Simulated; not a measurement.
# PBE0/6-31G(d) (spherical functions) run of C3H4F4O (2,2,3,3-tetrafluoro-1-propanol)

Aim: the vertical singlet–triplet gap of C3H4F4O (2,2,3,3-tetrafluoro-1-propanol) at PBE0/6-31G* (spherical functions), from 2 runs. 

The calculation is run with an electronic-structure code.

57 further runs of the same task are left out: 1 that didn't finish, 56 set aside as unsound or not needed. Runs told in other sessions of the task aren't counted.

## Step 1: Starting point

The species is C3H4F4O (12 atoms), meant as a singlet with charge 0. As SMILES, `OCC(F)(F)C(F)F`. Geometry: relaxed at PBE0-D4/def2-TZVP. This is one conformer, not always the lowest.

Bond lengths: O1–C2 1.401 Å, C2–C3 1.515 Å, C3–F4 1.348 Å, C3–F5 1.362 Å, C3–C6 1.530 Å, C6–F7 1.351 Å, C6–F8 1.345 Å, O1–H9 0.962 Å, C2–H10 1.097 Å, C2–H11 1.090 Å, C6–H12 1.093 Å. Some angles: O1–C2–C3 111.4°, C2–C3–F4 109.5°, C2–C3–F5 109.0°, C2–C3–C6 113.9°, F4–C3–F5 107.7°, F4–C3–C6 109.5°, F5–C3–C6 107.0°, C3–C6–F7 108.8°, C3–C6–F8 109.8°, F7–C6–F8 108.4°.

## Step 2: A single-point energy at PBE0/6-31G(d) (spherical functions)

Contents of molecule.yaml:

```yaml
crystal:
  periodic: [false, false, false]
  atoms:
    - {symbol: O, position_ang: [0.219400, 1.742740, -0.684260]}
    - {symbol: C, position_ang: [0.950080, 0.567630, -0.464620]}
    - {symbol: C, position_ang: [0.229850, -0.361420, 0.491610]}
    - {symbol: F, position_ang: [0.994010, -1.447260, 0.725190]}
    - {symbol: F, position_ang: [0.046940, 0.280610, 1.679320]}
    - {symbol: C, position_ang: [-1.151250, -0.804240, 0.004940]}
    - {symbol: F, position_ang: [-1.008330, -1.466360, -1.163620]}
    - {symbol: F, position_ang: [-1.702680, -1.640700, 0.901800]}
    - {symbol: H, position_ang: [0.219230, 2.257150, 0.128140]}
    - {symbol: H, position_ang: [1.946670, 0.753620, -0.046450]}
    - {symbol: H, position_ang: [1.066080, 0.063840, -1.424720]}
    - {symbol: H, position_ang: [-1.810000, 0.054390, -0.147350]}
basis:
  gaussian:
    orbitals: 6-31G_st_-spherical.json
accuracy: high
output:
  orbitals: {seedname: orbitals}
hamiltonian:
  xc: pbe0
total_charge: 0
```

The basis set 6-31G* is read from a file made from the Basis Set Exchange's data (not shown).

Run with:

```
$ dft run molecule.yaml --threads 1 --pin off --max-ram 3480MiB --events-out events.jsonl --progress --plain --runs-dir runs
```

Standard output:

```text
Warning: RAYON_NUM_THREADS=1 ignored (pool sized by the plan → 1); use --threads N
Functional definition: PBE0
  name "PBE0"
  parameter a = 0.25
  parameter kappa = 0.804
  parameter beta = 0.06672455060314922
  exchange = (1 - a)*pbe_x(kappa = kappa, mu = beta*pi^2/3) + a*exact_x
  correlation = pbe_c(beta = beta)
2883 factors; integrals over basis functions are off by at most 5.0e-9 eV
mean field evaluation 1: about -16069.4243 eV, gradient 5.0e1 eV
mean field evaluation 2: about -16067.1189 eV, gradient 6.3e1 eV
mean field evaluation 4: about -16073.4134 eV, gradient 1.8e0 eV
mean field evaluation 8: about -16073.8204 eV, gradient 2.5e-1 eV
mean field evaluation 16: about -16073.8205 eV, gradient 7.3e-5 eV
mean field -16073.82052589 eV, -590.7020090994 hartree, gradient 3.5e-8 eV, S^2 0.000000; 0 other end points of the search recorded, 0 dependent functions left out
reference -16073.82052734 eV, -590.7020091528 hartree; 33, 33 occupied and 87, 87 virtual orbitals, 2883 factors
Total energy: -16073.82052734 eV, -590.7020091528 hartree
```

Wall time 18 s (1 thread of Arm Neoverse V1, shared host); peak memory 0.55 GiB.

## Step 3: The triplet, same level

Contents of input.yaml:

```yaml
crystal:
  periodic: [false, false, false]
  atoms:
    - symbol: O
      position_ang: [0.219400, 1.742740, -0.684260]
    - symbol: C
      position_ang: [0.950080, 0.567630, -0.464620]
    - symbol: C
      position_ang: [0.229850, -0.361420, 0.491610]
    - symbol: F
      position_ang: [0.994010, -1.447260, 0.725190]
    - symbol: F
      position_ang: [0.046940, 0.280610, 1.679320]
    - symbol: C
      position_ang: [-1.151250, -0.804240, 0.004940]
    - symbol: F
      position_ang: [-1.008330, -1.466360, -1.163620]
    - symbol: F
      position_ang: [-1.702680, -1.640700, 0.901800]
    - symbol: H
      position_ang: [0.219230, 2.257150, 0.128140]
    - symbol: H
      position_ang: [1.946670, 0.753620, -0.046450]
    - symbol: H
      position_ang: [1.066080, 0.063840, -1.424720]
    - symbol: H
      position_ang: [-1.810000, 0.054390, -0.147350]
basis:
  gaussian: {orbitals: 6-31G_st_-spherical.json}
total_charge: 0
magnetization: {spin_polarized: true, initial_magnetization: 2}
hamiltonian: {xc: {name: PBE0}}
accuracy: high
output: {orbitals: {seedname: orbitals}}
```

The basis set 6-31G* is read from a file made from the Basis Set Exchange's data (not shown).

Run with:

```
$ dft run input.yaml --threads 1 --pin off --max-ram 3480MiB --events-out events.jsonl --progress --plain --runs-dir runs
```

Standard output:

```text
Warning: RAYON_NUM_THREADS=1 ignored (pool sized by the plan → 1); use --threads N
Functional definition: PBE0
  name "PBE0"
  parameter a = 0.25
  parameter kappa = 0.804
  parameter beta = 0.06672455060314922
  exchange = (1 - a)*pbe_x(kappa = kappa, mu = beta*pi^2/3) + a*exact_x
  correlation = pbe_c(beta = beta)
2883 factors; integrals over basis functions are off by at most 5.0e-9 eV
mean field evaluation 1: about -16059.4884 eV, gradient 3.8e1 eV
mean field evaluation 2: about -16041.4170 eV, gradient 7.3e1 eV
mean field evaluation 4: about -16065.0407 eV, gradient 1.2e1 eV
mean field evaluation 8: about -16065.9486 eV, gradient 9.2e-1 eV
mean field evaluation 16: about -16065.9891 eV, gradient 9.6e-3 eV
mean field evaluation 32: about -16065.9892 eV, gradient 1.9e-6 eV
mean field -16065.98915378 eV, -590.4142114828 hartree, gradient 5.4e-8 eV, S^2 2.004413; 0 other end points of the search recorded, 0 dependent functions left out
reference -16065.98915538 eV, -590.4142115415 hartree; 34, 32 occupied and 86, 88 virtual orbitals, 2883 factors
Total energy: -16065.98915538 eV, -590.4142115415 hartree
```

Run time: 39 s. Hardware: 1 thread of Arm Neoverse V1, shared host; peak memory 0.77 GiB.

## Step 4: Results

At PBE0/6-31G* (spherical functions):

```
                                        quantity          value
                           singlet: total energy  -590.70201 Eh
                            singlet: HOMO energy       -8.32 eV
                            singlet: LUMO energy        1.92 eV
                          singlet: HOMO–LUMO gap       10.24 eV
                           triplet: total energy  -590.41421 Eh
     triplet: HOMO energy (highest over α and β)       -1.03 eV
                                   triplet: ⟨S²⟩          2.004
vertical energy of the triplet above the singlet       7.831 eV
```

At this shape the triplet lies 7.83 eV (756 kJ/mol) above the singlet.
